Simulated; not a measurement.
# Si63Te defect cell: levels of theory, part 2 of 2

The task, for Si63Te defect cell: compare levels of theory.

DFT LDA, scalar-relativistic, plane waves, PAW, and further levels as typed in the inputs.

## Step 4: Relaxing the atoms: PBEsol

Against the reference cell of the series, the lattice is replaced; atoms are rattled by 0.03 Å.

The input, input.yaml:

```yaml
crystal:
  lattice:
    - [10.8672, 0.0, 0.0]
    - [0.0, 10.8672, 0.0]
    - [0.0, 0.0, 10.8672]
  atoms:
    - { symbol: Te, position: [0.0046668665, -0.001286267, 9.06034e-05] }
    - { symbol: Si, position: [0.0011249897, 0.2478220985, 0.2500057022] }
    - { symbol: Si, position: [0.249997542, -0.0048440932, 0.2528093474] }
    - { symbol: Si, position: [0.2516577366, 0.2482734403, -0.0004735763] }
    - { symbol: Si, position: [0.1263949298, 0.1242784993, 0.1243298667] }
    - { symbol: Si, position: [0.1209881807, 0.3765309748, 0.3753419857] }
    - { symbol: Si, position: [0.3757576743, 0.1207858753, 0.3795569227] }
    - { symbol: Si, position: [0.3754260588, 0.3739312612, 0.1306014582] }
    - { symbol: Si, position: [-0.0001252927, -0.0040047446, 0.4988813277] }
    - { symbol: Si, position: [-0.0063171243, 0.2528969649, 0.7488502807] }
    - { symbol: Si, position: [0.2479501062, 0.0029606618, 0.7454420396] }
    - { symbol: Si, position: [0.2514781067, 0.244300975, 0.4981720425] }
    - { symbol: Si, position: [0.1216756298, 0.1290359309, 0.629875665] }
    - { symbol: Si, position: [0.1240906202, 0.3773209288, 0.8745031294] }
    - { symbol: Si, position: [0.376568192, 0.1229217171, 0.8702839576] }
    - { symbol: Si, position: [0.3700223646, 0.3760576465, 0.6312047125] }
    - { symbol: Si, position: [0.0007437379, 0.4985517761, 0.0052783206] }
    - { symbol: Si, position: [0.0006550956, 0.7502800187, 0.2506972663] }
    - { symbol: Si, position: [0.2496345594, 0.4991456594, 0.2460386388] }
    - { symbol: Si, position: [0.2513847839, 0.7497383628, 0.0032936338] }
    - { symbol: Si, position: [0.1239818395, 0.619737274, 0.1247250148] }
    - { symbol: Si, position: [0.1296917439, 0.8739415219, 0.3725434605] }
    - { symbol: Si, position: [0.3717049693, 0.6221013228, 0.374171285] }
    - { symbol: Si, position: [0.3717425406, 0.8791343836, 0.124219757] }
    - { symbol: Si, position: [0.0002999348, 0.503970405, 0.5041500622] }
    - { symbol: Si, position: [-0.0005872708, 0.7509164483, 0.7520291149] }
    - { symbol: Si, position: [0.2494676031, 0.4950916165, 0.751807381] }
    - { symbol: Si, position: [0.2524689496, 0.7511470368, 0.497450462] }
    - { symbol: Si, position: [0.1244588469, 0.6233691204, 0.6241726169] }
    - { symbol: Si, position: [0.1285801822, 0.8792225586, 0.8768479963] }
    - { symbol: Si, position: [0.3765148662, 0.6268679025, 0.8749662042] }
    - { symbol: Si, position: [0.3747911234, 0.8731403346, 0.6248457723] }
    - { symbol: Si, position: [0.5062388112, 0.0023990706, -0.0009444485] }
    - { symbol: Si, position: [0.498697199, 0.2476134883, 0.2510334871] }
    - { symbol: Si, position: [0.7510809013, -0.0039838827, 0.2513425773] }
    - { symbol: Si, position: [0.7484279144, 0.2539386074, 0.0004329836] }
    - { symbol: Si, position: [0.6297419668, 0.1237352949, 0.1242049915] }
    - { symbol: Si, position: [0.6258276511, 0.3779150516, 0.3765621756] }
    - { symbol: Si, position: [0.8715947329, 0.1255049158, 0.3750614088] }
    - { symbol: Si, position: [0.8738155129, 0.3732108401, 0.129824363] }
    - { symbol: Si, position: [0.4989222988, -0.0023352546, 0.5017588141] }
    - { symbol: Si, position: [0.5003605979, 0.2497907082, 0.7521568623] }
    - { symbol: Si, position: [0.7513488997, 0.000999862, 0.7526617725] }
    - { symbol: Si, position: [0.7507830069, 0.2482969248, 0.4989998834] }
    - { symbol: Si, position: [0.6235618034, 0.1255789589, 0.6220241141] }
    - { symbol: Si, position: [0.6199414036, 0.3752433605, 0.8713104004] }
    - { symbol: Si, position: [0.8696113679, 0.1260306172, 0.873037066] }
    - { symbol: Si, position: [0.8763696042, 0.3735345248, 0.6219027098] }
    - { symbol: Si, position: [0.4965671447, 0.4985784915, -0.0007547008] }
    - { symbol: Si, position: [0.4977267555, 0.7492239733, 0.2457594349] }
    - { symbol: Si, position: [0.7500399982, 0.495048452, 0.2494648401] }
    - { symbol: Si, position: [0.7519249506, 0.753014407, 0.0047327193] }
    - { symbol: Si, position: [0.6207037112, 0.6270945373, 0.1283300635] }
    - { symbol: Si, position: [0.6277069263, 0.872434508, 0.3761368066] }
    - { symbol: Si, position: [0.880134871, 0.6208666253, 0.3763149782] }
    - { symbol: Si, position: [0.8780705899, 0.8730769903, 0.1266093482] }
    - { symbol: Si, position: [0.4970436934, 0.4977578164, 0.4977443677] }
    - { symbol: Si, position: [0.5005308848, 0.7497488371, 0.7526339311] }
    - { symbol: Si, position: [0.7474042648, 0.4996376003, 0.7526531484] }
    - { symbol: Si, position: [0.7515480819, 0.7463431942, 0.5018363618] }
    - { symbol: Si, position: [0.6236792793, 0.6260638983, 0.6258300586] }
    - { symbol: Si, position: [0.6283660526, 0.8753217755, 0.8698823822] }
    - { symbol: Si, position: [0.8712183643, 0.6270184253, 0.8742868917] }
    - { symbol: Si, position: [0.8781415058, 0.8757548554, 0.6229321286] }
total_charge: 2
scf:
  occupations: { method: gaussian, width: 0.02 }
output:
  forces: true
  stress: false
  eigenvalues: true
hamiltonian:
  xc: pbesol
relax:
  f_tol: 0.01
  max_steps: 100
kpoints:
  mp_grid: { grid: [2, 2, 2], shift: [0.5, 0.5, 0.5] }
```

On the command line:

```console
dft run input.yaml --threads 8 --pin off --max-ram 16384MiB --backend cpu --events-out ev --progress --plain --runs-dir out
```

The log of the run, shortened:

```text
Warning: RAYON_NUM_THREADS=8 ignored (pool sized by the plan → 8); use --threads N
[...]
Pseudopotentials: kind: paw
Pseudopotential: Te, paw, valence charge 16, recommended cutoff 420 eV (normal), Te.paw
Pseudopotential: Si, paw, valence charge 4, recommended cutoff 420 eV (normal), Si.paw
Functional definition: PBEsol
[...]
Crystal: 64 atoms, lattice volume = 1283.373 Å³
Basis set: ecut = 420 eV, 25173 PW (Γ), exchange–correlation on 150×150×150 points (8 copies of the dense FFT grid, shifted against one another)
Bands: 197, of which v1, the nominal top of the filled ones, is band 133 counted from 1 (132 counted from 0)
Symmetry: 1 space group operations
Space group: P1 (ITA 1), of the structure as read, at distance tolerance 1.1e-4 Å
k-points: 4 of 8 (time reversal used)
[...]
    - { symbol: Si, position: [0.6237693475732243, 0.6233599106020717, 0.12642277331855536] }
    - { symbol: Si, position: [0.623756422052894, 0.8734352073428969, 0.37650818883190107] }
    - { symbol: Si, position: [0.8738411702644435, 0.6233522088762362, 0.37649538231668933] }
    - { symbol: Si, position: [0.8610056033654545, 0.8605877125121588, 0.13925370536236004] }
    - { symbol: Si, position: [0.49989580916686105, 0.4995004494344588, 0.5003583202956154] }
    - { symbol: Si, position: [0.5000840744395935, 0.7490142226329688, 0.749874781885529] }
    - { symbol: Si, position: [0.7494163625012493, 0.49967282180264755, 0.7498652504367261] }
    - { symbol: Si, position: [0.7494221597225678, 0.7490133354253601, 0.5005227140995725] }
    - { symbol: Si, position: [0.6246795632497256, 0.6242776986037798, 0.6251254878726636] }
    - { symbol: Si, position: [0.6233052657722122, 0.8745386701929612, 0.8753888585791402] }
    - { symbol: Si, position: [0.8749512912095965, 0.6228871220101098, 0.8753817577102808] }
    - { symbol: Si, position: [0.8749515859359805, 0.8745345974581693, 0.6237386032278187] }
```

Run time: 4.2 min. Hardware: 8 threads of Arm Neoverse N1, shared host; peak memory 4.5 GiB.

Relaxation path:

| step | energy from step 1 (eV/cell) | largest force component (eV/Å) |
| --- | --- | --- |
| 1 | 0.0000 | 2.8591 |
| 2 | -2.3262 | 0.6723 |
| 3 | -2.5868 | 0.0632 |
| 4 | -2.5909 | 0.0206 |
| 5 | -2.5914 | 0.0007 |

Step 1 is the start.

## Step 5: Relaxing the atoms: r2SCAN

Against the reference cell of the series, the lattice is replaced; atoms are rattled by 0.03 Å.

The input, input.yaml:

```yaml
crystal:
  lattice:
    - [10.8884, 0.0, 0.0]
    - [0.0, 10.8884, 0.0]
    - [0.0, 0.0, 10.8884]
  atoms:
    - { symbol: Te, position: [0.0046577799, -0.0012837626, 9.0427e-05] }
    - { symbol: Si, position: [0.0011227994, 0.247826339, 0.2500056911] }
    - { symbol: Si, position: [0.2499975468, -0.0048346616, 0.2528038775] }
    - { symbol: Si, position: [0.251654509, 0.248276802, -0.0004726542] }
    - { symbol: Si, position: [0.1263922138, 0.1242799041, 0.1243311715] }
    - { symbol: Si, position: [0.1209959918, 0.376527994, 0.3753413199] }
    - { symbol: Si, position: [0.375756199, 0.1207940803, 0.3795480503] }
    - { symbol: Si, position: [0.3754252292, 0.3739333421, 0.130590552] }
    - { symbol: Si, position: [-0.0001250488, -0.0039969473, 0.4988835058] }
    - { symbol: Si, position: [-0.0063048247, 0.2528913244, 0.7488525192] }
    - { symbol: Si, position: [0.2479540974, 0.0029548973, 0.745450914] }
    - { symbol: Si, position: [0.2514752287, 0.2443120712, 0.4981756015] }
    - { symbol: Si, position: [0.1216821025, 0.1290280729, 0.6298661719] }
    - { symbol: Si, position: [0.1240923908, 0.3773164099, 0.8745040968] }
    - { symbol: Si, position: [0.3765651387, 0.1229257636, 0.8702931398] }
    - { symbol: Si, position: [0.3700320562, 0.3760555872, 0.6311926318] }
    - { symbol: Si, position: [0.0007422899, 0.4985545958, 0.0052680436] }
    - { symbol: Si, position: [0.0006538202, 0.7502794735, 0.2506959087] }
    - { symbol: Si, position: [0.2496352709, 0.4991473228, 0.2460463517] }
    - { symbol: Si, position: [0.2513820877, 0.7497388722, 0.003287221] }
    - { symbol: Si, position: [0.1239838219, 0.6197475206, 0.1247255502] }
    - { symbol: Si, position: [0.1296826089, 0.8739435827, 0.3725482435] }
    - { symbol: Si, position: [0.3717113848, 0.6221069666, 0.3741728985] }
    - { symbol: Si, position: [0.371748883, 0.8791263338, 0.1242212761] }
    - { symbol: Si, position: [0.0002993508, 0.5039626746, 0.5041419819] }
    - { symbol: Si, position: [-0.0005861273, 0.7509146639, 0.7520251642] }
    - { symbol: Si, position: [0.2494686397, 0.4951011732, 0.751803862] }
    - { symbol: Si, position: [0.2524641425, 0.7511448035, 0.497455426] }
    - { symbol: Si, position: [0.1244599005, 0.6233722958, 0.6241742279] }
    - { symbol: Si, position: [0.1285732115, 0.8792143372, 0.8768443982] }
    - { symbol: Si, position: [0.3765119167, 0.6268642656, 0.87496627] }
    - { symbol: Si, position: [0.3747915301, 0.8731439554, 0.6248460726] }
    - { symbol: Si, position: [0.5062266641, 0.0023943995, -0.0009426096] }
    - { symbol: Si, position: [0.4986997355, 0.2476181349, 0.2510314748] }
    - { symbol: Si, position: [0.7510787968, -0.0039761259, 0.2513399633] }
    - { symbol: Si, position: [0.7484309753, 0.2539309389, 0.0004321406] }
    - { symbol: Si, position: [0.6297327341, 0.1237377573, 0.1242065394] }
    - { symbol: Si, position: [0.6258260397, 0.3779093759, 0.376559134] }
    - { symbol: Si, position: [0.8716013631, 0.1255039327, 0.3750612893] }
    - { symbol: Si, position: [0.8738178192, 0.3732143236, 0.1298149698] }
    - { symbol: Si, position: [0.4989243971, -0.0023307078, 0.5017553897] }
    - { symbol: Si, position: [0.5003598958, 0.2497911157, 0.7521526629] }
    - { symbol: Si, position: [0.7513462733, 0.0009979152, 0.75265659] }
    - { symbol: Si, position: [0.7507814824, 0.2483002408, 0.4990018307] }
    - { symbol: Si, position: [0.6235646036, 0.1255778316, 0.6220299083] }
    - { symbol: Si, position: [0.6199512528, 0.3752428867, 0.8713175842] }
    - { symbol: Si, position: [0.8696218597, 0.1260286106, 0.8730408879] }
    - { symbol: Si, position: [0.8763669375, 0.3735373781, 0.6219087403] }
    - { symbol: Si, position: [0.4965738285, 0.4985812593, -0.0007532313] }
    - { symbol: Si, position: [0.4977311816, 0.7492254842, 0.2457676914] }
    - { symbol: Si, position: [0.7500399203, 0.4950580928, 0.2494658821] }
    - { symbol: Si, position: [0.7519212027, 0.7530085379, 0.0047235046] }
    - { symbol: Si, position: [0.6207120762, 0.6270904592, 0.1283235798] }
    - { symbol: Si, position: [0.6277016558, 0.8724395031, 0.3761345932] }
    - { symbol: Si, position: [0.8801248733, 0.6208746731, 0.3763124179] }
    - { symbol: Si, position: [0.8780646114, 0.8730807345, 0.1266062148] }
    - { symbol: Si, position: [0.4970494494, 0.497762182, 0.4977487595] }
    - { symbol: Si, position: [0.5005298511, 0.7497493261, 0.7526288028] }
    - { symbol: Si, position: [0.7474093188, 0.4996383059, 0.7526479826] }
    - { symbol: Si, position: [0.7515450677, 0.7463503141, 0.5018327863] }
    - { symbol: Si, position: [0.6236818507, 0.6260618269, 0.6258284424] }
    - { symbol: Si, position: [0.6283594988, 0.8753211489, 0.8698923463] }
    - { symbol: Si, position: [0.8712257272, 0.6270144954, 0.8742882802] }
    - { symbol: Si, position: [0.8781353892, 0.8757533857, 0.6229361548] }
total_charge: 2
scf:
  occupations: { method: gaussian, width: 0.02 }
output:
  forces: true
  stress: false
  eigenvalues: true
hamiltonian:
  xc: r2scan
relax:
  f_tol: 0.01
  max_steps: 100
kpoints:
  mp_grid: { grid: [2, 2, 2], shift: [0.5, 0.5, 0.5] }
```

On the command line:

```console
dft run input.yaml --threads 8 --pin off --max-ram 16384MiB --backend cpu --events-out ev --progress --plain --runs-dir out
```

The log of the run, shortened:

```text
Warning: RAYON_NUM_THREADS=8 ignored (pool sized by the plan → 8); use --threads N
[...]
[... 1 set-up line as earlier in the session ...]
Pseudopotential: Te, paw, valence charge 16, recommended cutoff 500 eV (meta_gga), Te.paw
Pseudopotential: Si, paw, valence charge 4, recommended cutoff 500 eV (meta_gga), Si.paw
Functional definition: r2SCAN
[...]
Crystal: 64 atoms, lattice volume = 1290.899 Å³
Basis set: ecut = 500 eV, 32795 PW (Γ), exchange–correlation on 320×320×320 points (64 copies of the dense FFT grid, shifted against one another)
Bands: 197, of which v1, the nominal top of the filled ones, is band 133 counted from 1 (132 counted from 0)
[... 2 set-up lines as earlier in the session ...]
k-points: 4 of 8 (time reversal used)
[...]
    - { symbol: Si, position: [0.6237155351697838, 0.6233062224181078, 0.12638621780053275] }
    - { symbol: Si, position: [0.6237070214637592, 0.8734675350143675, 0.3765554567463106] }
    - { symbol: Si, position: [0.8738753487747402, 0.6233031076967579, 0.3765469302060382] }
    - { symbol: Si, position: [0.8612065990853853, 0.8607923068494594, 0.13905274709111054] }
    - { symbol: Si, position: [0.4998989754457616, 0.49949984093446265, 0.5003544435648094] }
    - { symbol: Si, position: [0.5001138024942479, 0.7490317679887569, 0.749888677979089] }
    - { symbol: Si, position: [0.7494358287304109, 0.4997031482021242, 0.7498824579841701] }
    - { symbol: Si, position: [0.7494387006990072, 0.7490312277554215, 0.5005534608807961] }
    - { symbol: Si, position: [0.6246859042359653, 0.6242813258795726, 0.6251310850982128] }
    - { symbol: Si, position: [0.6234298187053618, 0.8745492777291831, 0.8753977532865637] }
    - { symbol: Si, position: [0.8749572962159843, 0.6230165410928733, 0.8753922606255066] }
    - { symbol: Si, position: [0.8749607216952539, 0.8745470935015781, 0.6238630738145419] }
```

Wall time 7.7 min (8 threads of Arm Neoverse N1, shared host); peak memory 7 GiB.

Step by step:

| step | energy from step 1 (eV/cell) | largest force component (eV/Å) |
| --- | --- | --- |
| 1 | 0.0000 | 2.9572 |
| 2 | -2.4235 | 0.6628 |
| 3 | -2.6771 | 0.0686 |
| 4 | -2.6812 | 0.0200 |
| 5 | -2.6817 | 0.0007 |

Step 1 is the start.

## Step 6: The runs side by side

What follows sums up all 2 parts.

| step | level | energy (eV) | gap on the mesh (eV) | time |
| --- | --- | --- | --- | --- |
| 2 | LDA | -45184.049 | 0.81 | 3.9 min |
| 3 | PBE | -47047.626 | 0.93 | 4.3 min |
| 4 | PBEsol | -46067.465 | 0.82 | 4.2 min |
| 5 | r2SCAN | -47267.901 | 1.13 | 7.7 min |

Totals of different systems or levels have different zeros; only balanced differences at one level mean anything.

In words: The gap on the mesh runs from 0.81 eV with LDA to 1.13 eV with r2SCAN. Spin-orbit coupling is left out, which matters for the bands of Te.

These are semilocal Kohn-Sham gaps, which aren't the measured quantity. 
